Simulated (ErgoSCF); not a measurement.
**As2 (SMILES [As]#[As]) at HF/STO-3G**

Aim: the vertical electron affinity of As2 at HF/STO-3G, from 2 runs. 

Program for the calculation: ErgoSCF 3.8.

6 further runs of the same task are left out: 6 set aside as unsound or not needed.

## 1. The molecule

The species is As2 (2 atoms), meant as a singlet with charge 0. SMILES: `[As]#[As]`. The coordinates come from a PBE0-D4/def2-TZVP relaxation.

Bond lengths: As1–As2 2.089 Å.

## 2. A single-point energy at HF/STO-3G

The input, molecule.xyz:

```xyz
2
As2
As     0.000000     0.000000     0.002480
As     0.000000     0.000000     2.091490
```

The input, run.inp:

```
set_nthreads(1)
molecule "molecule.xyz"
scf.max_number_of_iterations = 120
basis = "STO-3G"
scf.use_diagonalization = 1
tmpdir = "."
scf.output_mulliken_pop = 1
run "HF"
```

The basis set STO-3G is read from a file made from the Basis Set Exchange's data (not shown).

Launch:

```console
$ ergo < run.inp
```

What it wrote:

```text
INMA ERGO version 3.8
INMA  max_number_of_iterations := 120
INMA  basis := STO-3G
INMA Basis really set to STO-3G
INMA  use_diagonalization := 1
INMA  output_mulliken_pop := 1
INMA running HF
INMA Running HF
INSC SCF_general constructor, number of basis functions: 36
INSC Min internuclear distance:      3.94766 a.u.  =      2.08901 Angstrom
INSC Max internuclear distance:      3.94766 a.u.  =      2.08901 Angstrom
INSC Euclidean norm of overlap matrix =          1.82418120143  (acc 1.49e-08)
INSC Euclidean norm of invCholFactor after truncation =          1.89098555226
INSC Beginning of SCF cycle 1
INSC nuclearEnergy, energy_2el, energy = 275.859847, 1871.195263, -4539.828005
INSC Energy   1 =      -4539.82800512157
INSC maxabs FDS-SDF is      238
INDE E_HOMO =         -0.52188436667
INDE E_LUMO =         -0.30603329391
INSC Beginning of SCF cycle 2
INSC nuclearEnergy, energy_2el, energy = 275.859847, 2060.559742, -4418.513663
INSC Energy   2 =      -4418.51366315140
INSC maxabs FDS-SDF is   0.0925
INSC using DIIS to get combined Fock matrix, number of iters used for DIIS:  2
INDE E_HOMO =         -0.22619620604
INDE E_LUMO =          0.16650915153
INSC Beginning of SCF cycle 3
INSC nuclearEnergy, energy_2el, energy = 275.859847, 2058.744019, -4418.550822
INSC Energy   3 =      -4418.55082177119  ( diff     -0.037158619790716 )
INSC maxabs FDS-SDF is   0.0108
INSC using DIIS to get combined Fock matrix, number of iters used for DIIS:  3
INDE E_HOMO =         -0.22755045748
INDE E_LUMO =          0.16474008350
INSC Beginning of SCF cycle 4
INSC nuclearEnergy, energy_2el, energy = 275.859847, 2058.506959, -4418.551547
INSC Energy   4 =      -4418.55154678808  ( diff     -0.000725016883734 )
INSC maxabs FDS-SDF is  0.00213
INSC using DIIS to get combined Fock matrix, number of iters used for DIIS:  4
INDE E_HOMO =         -0.22776344443
INDE E_LUMO =          0.16441749972
INSC Beginning of SCF cycle 5
INSC nuclearEnergy, energy_2el, energy = 275.859847, 2058.470149, -4418.551575
INSC Energy   5 =      -4418.55157521570  ( diff     -0.000028427619327 )
INSC maxabs FDS-SDF is 0.000157
INSC using DIIS to get combined Fock matrix, number of iters used for DIIS:  5
INDE E_HOMO =         -0.22778732442
INDE E_LUMO =          0.16439948698
INSC Beginning of SCF cycle 6
INSC nuclearEnergy, energy_2el, energy = 275.859847, 2058.466893, -4418.551575
INSC Energy   6 =      -4418.55157538007  ( diff     -0.000000164371158 )
INSC maxabs FDS-SDF is 3.96e-06
INSC using DIIS to get combined Fock matrix, number of iters used for DIIS:  6
INDE E_HOMO =         -0.22779124897
INDE E_LUMO =          0.16439781448
INSC Beginning of SCF cycle 7
INSC nuclearEnergy, energy_2el, energy = 275.859847, 2058.466851, -4418.551575
INSC Energy   7 =      -4418.55157538027  ( diff     -0.000000000200998 )
INSC maxabs FDS-SDF is 3.18e-07
INSC using DIIS to get combined Fock matrix, number of iters used for DIIS:  7
INDE E_HOMO =         -0.22779109097
INDE E_LUMO =          0.16439795193
INSC Beginning of SCF cycle 8
INSC nuclearEnergy, energy_2el, energy = 275.859847, 2058.466852, -4418.551575
INSC Energy   8 =      -4418.55157538028  ( diff     -0.000000000009095 )
INSC maxabs FDS-SDF is 3.73e-08
RESC CONVERGED after   8 iterations.
RESC FINAL ENERGY:      -4418.55157538028
TISC Main SCF loop took      2.76 usr cpu s       0.03 sys cpu s       2.81 wall s
INSC SCF: dipole_moment_x [atomic units] =       0.00000000
INSC SCF: dipole_moment_y [atomic units] =      -0.00000000
INSC SCF: dipole_moment_z [atomic units] =       0.00000000
INSC Sum of Mulliken charges (electrons):      66.0000000
INSC Mulliken charge of atom 0 =      -0.0000000
INSC Mulliken charge of atom 1 =       0.0000000
INSC Sum of Mulliken atomic charges:       0.0000000
```

Wall time 3.6 s (1 thread of Arm Neoverse N1, shared host).

## 3. The doublet anion

The input, input.ego:

```
set_nthreads(1)
scf.use_diagonalization = 1
charge = -1
scf.max_number_of_iterations = 120
scf.output_mulliken_pop = 1
tmpdir = "."
basis = "STO-3G"
spin_polarization = 1
molecule_inline
As     0.00000000     0.00000000     0.00468652
As     0.00000000     0.00000000     3.95234329
EOF
run "HF"
```

The basis set STO-3G is read from a file made from the Basis Set Exchange's data (not shown).

Launch:

```console
$ ergo input.ego
```

What it wrote (excerpt; [...] marks lines left out):

```text
[...]
INSC SCF_general constructor, number of basis functions: 36
[...]
INSC Energy   1 =      -4584.04739608405
[...]
INDE E_LUMO =          0.47318614571
[...]
INSC Energy   8 =      -4418.38792666588  ( diff     -0.000000000059117 )
[...]
RESC CONVERGED after   8 iterations.
RESC FINAL ENERGY:      -4418.38792666588
RESC FINAL <S2> =          0.75111754798
[...]
INSC SCF: dipole_moment_x [atomic units] =       0.00000000
INSC SCF: dipole_moment_y [atomic units] =       0.00000000
INSC SCF: dipole_moment_z [atomic units] =      -1.97851490
[...]
```

It took 5.1 s on 1 thread of Arm Neoverse N1, shared host.

## 4. Results

Level: HF/STO-3G.

```
                                         quantity           value
                        singlet As2: total energy  -4418.55158 Eh
                       singlet As2: dipole moment          0.00 D
                      doublet anion: total energy  -4418.38793 Eh
                              doublet anion: ⟨S²⟩           0.751
vertical electron affinity (to the doublet anion)       -4.453 eV
```

**Reading.** The anion lies 4.45 eV (430 kJ/mol) above the neutral: the electron isn't bound at this level, and such a value depends on the basis. Without diffuse functions anions come out too high. Hartree–Fock misses the correlation that binds many anions. In a minimal basis such a difference can be off by several eV, whatever the method.
